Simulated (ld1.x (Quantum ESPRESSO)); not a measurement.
**Pseudopotential generation for Ru: PAW, LDA (PZ)**

Aim: build the potential from the settings below, then test how well it stands in for the atom: other configurations, scattering, ghost states and the plane-wave cutoff that it needs.

The numbers are computed with ld1.x (Quantum ESPRESSO) 7.5 (LDA (PZ), scalar-relativistic, spin-unpolarised reference atom).

### Step 1. Settings

Typed settings, in words:

| Property | Result |
| --- | --- |
| element | ruthenium (Ru, Z = 44) |
| type | PAW |
| frozen core | [Ar] 3d10 |
| valence charge | 16 |
| reference configuration | 4s2 4p6 4d6 5s0 5p0 (charge +2) |
| partial waves | 4s (bound): rcut 1.85, rcutus 2.00 bohr; 5s (bound, empty): rcut 1.85, rcutus 2.00 bohr; 4p (bound): rcut 2.00, rcutus 2.25 bohr; 5p (bound, empty): rcut 2.00, rcutus 2.25 bohr; 4d (bound): rcut 0.90, rcutus 1.25 bohr; 4d channel at 0.85 Ry: rcut 0.90, rcutus 1.25 bohr |
| local potential | all-electron potential smoothed inside 1.00 bohr (lloc = -1) |
| core correction | Bessel-smoothed model core, default radius (core density twice the valence density) |
| augmentation charge | PSQ, inside the norm-conserving radii |

The nodes and maxima of the atom's own shells, from an earlier all-electron run, set the scale for the radii.

All-electron outer shells of the reference configuration (LDA (PZ), scalar-relativistic, ld1.x):

```json
{"shell": "3d", "level (eV)": "-293.89", "outermost node (bohr)": "–", "outermost maximum (bohr)": "0.30"}
{"shell": "4s", "level (eV)": "-96.60", "outermost node (bohr)": "0.48", "outermost maximum (bohr)": "0.91"}
{"shell": "4p", "level (eV)": "-66.55", "outermost node (bohr)": "0.49", "outermost maximum (bohr)": "0.98"}
{"shell": "4d", "level (eV)": "-24.38", "outermost node (bohr)": "0.48", "outermost maximum (bohr)": "1.20"}
{"shell": "5s", "level (eV)": "-19.39", "outermost node (bohr)": "1.22", "outermost maximum (bohr)": "2.41"}
{"shell": "5p", "level (eV)": "-13.61", "outermost node (bohr)": "1.37", "outermost maximum (bohr)": "2.87"}
{"shell": "4f", "level (eV)": "-4.02", "outermost node (bohr)": "–", "outermost maximum (bohr)": "5.70"}
```

### Step 2. The generation run

File Ru.in:

```
 &input
   title='Ru', zed=44., rel=1, dft='PZ', iswitch=3,
   config='[Kr] 4d6 5s0 5p0',
   nld=3, rlderiv=2.45, eminld=-9.0, emaxld=5.0, deld=0.04
 /
 &inputp
   pseudotype=3, lpaw=.true., tm=.true., lloc=-1, rcloc=1.00,
   nlcc=.true., new_core_ps=.true.,
   which_augfun='PSQ', rmatch_augfun_nc=.true.,
   file_pseudopw='Ru.UPF', file_wfcaegen='ae.wfc', file_wfcncgen='nc.wfc', file_beta='beta', file_chi='chi', file_wfcusgen='us.wfc'
 /
6
4S  1  0   2.00   0.00  1.85  2.00  0.0
5S  2  0   0.00   0.00  1.85  2.00  0.0
4P  2  1   6.00   0.00  2.00  2.25  0.0
5P  3  1   0.00   0.00  2.00  2.25  0.0
4D  3  2   6.00   0.00  0.90  1.25  0.0
4D  3  2   0.00   0.85  0.90  1.25  0.0
 &test
   configts(1)='4s2 4p6 4d6 5s0 5p0'
 /
```

Command:

```
$ ld1.x < Ru.in > Ru.out
```

What the program wrote to Ru.out (without the banner and most projector matrices):

```text
     Program LD1 v.7.5
     --------------------------- All-electron run ----------------------------

     Ru
     scalar relativistic calculation

     atomic number is 44.00
     dft =PZ   lsd =0 sic =0 latt =0  beta=0.20 tr2=1.0E-14
     Exchange-correlation= PZ
                           (   1   1   0   0   0   0   0)
     mesh =1233 r(mesh) = 101.06970 a.u. xmin = -7.00 dx = 0.01250
     1 Ry =  13.60569312 eV, c = 137.03599908

     n l     nl                  e(Ry)          e(Ha)          e(eV)
     1 0     1S 1( 2.00)     -1611.7512      -805.8756    -21928.9927
     2 0     2S 1( 2.00)      -233.0820      -116.5410     -3171.2423
     2 1     2P 1( 6.00)      -209.0561      -104.5281     -2844.3533
     3 0     3S 1( 2.00)       -42.2413       -21.1207      -574.7226
     3 1     3P 1( 6.00)       -34.3462       -17.1731      -467.3038
     4 0     4S 1( 2.00)        -7.1002        -3.5501       -96.6031
     4 1     4P 1( 6.00)        -4.8917        -2.4459       -66.5556
     3 2     3D 1(10.00)       -21.6008       -10.8004      -293.8937
     4 2     4D 1( 6.00)        -1.7916        -0.8958       -24.3765
     5 0     5S 1( 0.00)        -1.4252        -0.7126       -19.3911
     5 1     5P 1( 0.00)        -1.0000        -0.5000       -13.6060

     final scf error:  5.4E-15 reached in  28 iterations

     Etot =   -9050.638922 Ry,   -4525.319461 Ha, -123140.215735 eV

     Ekin =    9356.774259 Ry,    4678.387130 Ha,  127305.399192 eV
     Encl =  -21780.241623 Ry,  -10890.120811 Ha, -296335.283662 eV
     Eh   =    3629.351495 Ry,    1814.675748 Ha,   49379.842682 eV
     Exc  =    -256.523054 Ry,    -128.261527 Ha,   -3490.173947 eV

     normalization and overlap integrals

     s(1S/1S) =  1.000000  <r> =   0.0335  <r2> =    0.0015  r(max) =   0.0216
     s(2S/2S) =  1.000000  <r> =   0.1458  <r2> =    0.0251  r(max) =   0.1229
     s(2P/2P) =  1.000000  <r> =   0.1270  <r2> =    0.0197  r(max) =   0.0981
     s(3S/3S) =  1.000000  <r> =   0.4034  <r2> =    0.1864  r(max) =   0.3600
     s(3P/3P) =  1.000000  <r> =   0.4036  <r2> =    0.1894  r(max) =   0.3555
     s(4S/4S) =  1.000000  <r> =   1.0148  <r2> =    1.1675  r(max) =   0.9078
     s(4P/4P) =  1.000000  <r> =   1.1196  <r2> =    1.4367  r(max) =   0.9785
     s(3D/3D) =  1.000000  <r> =   0.3844  <r2> =    0.1770  r(max) =   0.3022
     s(4D/4D) =  1.000000  <r> =   1.5281  <r2> =    2.7904  r(max) =   1.1952
     s(5S/5S) =  1.000000  <r> =   2.7124  <r2> =    8.2630  r(max) =   2.4068
     s(5P/5P) =  1.000000  <r> =   3.2482  <r2> =   11.8895  r(max) =   2.8671

     ------------------------ End of All-electron run ------------------------

     --------------------- Generating PAW atomic setup --------------------

      Generating local potential from pseudized AE potential:
      Matching radius rcloc =   1.0000

      Local pseudo, rcloc= 0.991 Estimated cut-off energy=    24.71 Ry

      Computing core charge for nlcc:

       r > 0.66 : true rho core
      Core charge pseudized with two Bessel functions
      Integrated core pseudo-charge :  16.37
      Wfc-us  4S rcutus= 1.995  Estimated cut-off energy=    14.51 Ry
      Wfc-us  5S rcutus= 1.995  Estimated cut-off energy=    29.84 Ry
      Wfc-us  4P rcutus= 2.261  Estimated cut-off energy=    17.41 Ry
      Wfc-us  5P rcutus= 2.261  Estimated cut-off energy=    13.57 Ry
      Wfc-us  4D rcutus= 1.241  Estimated cut-off energy=    72.31 Ry
      Wfc-us  4D rcutus= 1.241  Estimated cut-off energy=    78.55 Ry

     Required augmentation: PSQ   radius:    2.250000

     Q pseudized with Bessel functions
     Expected ecutrho=     470.9560 due to l1=  2   l2=  2

     Estimated PAW energy = -420.020656 Ryd

     The PAW screened D coefficients
     8.49308    13.63748     0.00000     0.00000     0.00000     0.00000
    13.63748    14.78396     0.00000     0.00000     0.00000     0.00000
     0.00000     0.00000    -2.11361    -0.81409     0.00000     0.00000
     0.00000     0.00000    -0.81409     0.14726     0.00000     0.00000
     0.00000     0.00000     0.00000     0.00000     0.97933     0.88561
     0.00000     0.00000     0.00000     0.00000     0.88561     0.81623

     The PAW descreened D coefficients (US)
     9.79943     2.79042     0.00000     0.00000     0.00000     0.00000
     2.79042     1.39546     0.00000     0.00000     0.00000     0.00000
     0.00000     0.00000     9.57908     3.80424     0.00000     0.00000
     0.00000     0.00000     3.80424     1.88411     0.00000     0.00000
     0.00000     0.00000     0.00000     0.00000     1.34164     1.19762
     0.00000     0.00000     0.00000     0.00000     1.19762     1.09151

     ------------------- End of pseudopotential generation -------------------

     [... the all-electron block is printed once more ...]


     Computing logarithmic derivative in   2.45243
     Computing logarithmic derivative in   2.45243
     Computing the partial wave expansion
     R is outside the sphere for l=    0 j= 0.00
     R is outside the sphere for l=    0 j= 0.00
     R is outside the sphere for l=    1 j= 0.00
     R is outside the sphere for l=    1 j= 0.00
     R is outside the sphere for l=    2 j= 0.00
     R is outside the sphere for l=    2 j= 0.00

     ---------------------- Testing the pseudopotential ----------------------

     Ru
     scalar relativistic calculation

     atomic number is 44.00   valence charge is 16.00
     dft = SLA  PZ   NOGX NOGC   lsd =0 sic =0 latt =0  beta=0.20 tr2=1.0E-14
     mesh =1233 r(mesh) = 101.06970 xmin = -7.00 dx = 0.01250

     n l     nl             e AE (Ry)        e PS (Ry)    De AE-PS (Ry)
     1 0     4S   1( 2.00)       -7.10020       -7.10020        0.00001
     2 1     4P   1( 6.00)       -4.89175       -4.89176        0.00001
     3 2     4D   1( 6.00)       -1.79164       -1.79164        0.00000
     2 0     5S   1( 0.00)       -1.42522       -1.42522        0.00000
     3 1     5P   1( 0.00)       -1.00002       -1.00002        0.00000

     eps = 4.0E-16  iter =  4

     Etot =   -9050.638922 Ry,   -4525.319461 Ha, -123140.215735 eV
     Etotps =  -420.020636 Ry,    -210.010318 Ha,   -5714.671876 eV

     Ekin =     261.397932 Ry,     130.698966 Ha,    3556.500042 eV
     Encl =    -564.482174 Ry,    -282.241087 Ha,   -7680.171235 eV
     Ehrt =     139.586645 Ry,      69.793322 Ha,    1899.173056 eV
     Ecxc =    -256.523038 Ry,    -128.261519 Ha,   -3490.173739 eV
     (Ecc =     -67.288943 Ry,     -33.644471 Ha,    -915.512704 eV)

     ---------------------- End of pseudopotential test ----------------------
```

Run time: 4.5 s. Hardware: 1 thread, shared host. This counts the later configuration tests of the new file too.

All-electron and pseudo partial waves u(r) = r·R(r), from the program's wave files:

| r (bohr) | 5p AE | 5p PS |
| --- | --- | --- |
| 0.113 | -0.0815 | -0.0009 |
| 0.225 | 0.1458 | -0.0031 |
| 0.338 | 0.1703 | -0.0062 |
| 0.450 | 0.0372 | -0.0089 |
| 0.563 | -0.1240 | -0.0100 |
| 0.675 | -0.2423 | -0.0080 |
| 0.788 | -0.3004 | -0.0013 |
| 0.900 | -0.3022 | 0.0113 |
| 1.013 | -0.2611 | 0.0310 |
| 1.125 | -0.1920 | 0.0582 |
| 1.238 | -0.1058 | 0.0933 |
| 1.350 | -0.0131 | 0.1354 |
| 1.463 | 0.0812 | 0.1843 |
| 1.575 | 0.1714 | 0.2375 |
| 1.688 | 0.2560 | 0.2943 |
| 1.800 | 0.3320 | 0.3516 |
| 1.913 | 0.3998 | 0.4079 |
| 2.025 | 0.4579 | 0.4604 |
| 2.138 | 0.5074 | 0.5077 |
| 2.250 | 0.5477 | 0.5477 |
| 2.363 | 0.5800 | 0.5800 |
| 2.475 | 0.6042 | 0.6042 |
| 2.588 | 0.6215 | 0.6215 |
| 2.700 | 0.6322 | 0.6322 |
| 2.813 | 0.6371 | 0.6371 |
| 2.925 | 0.6370 | 0.6370 |

[end of part 1 of 2]
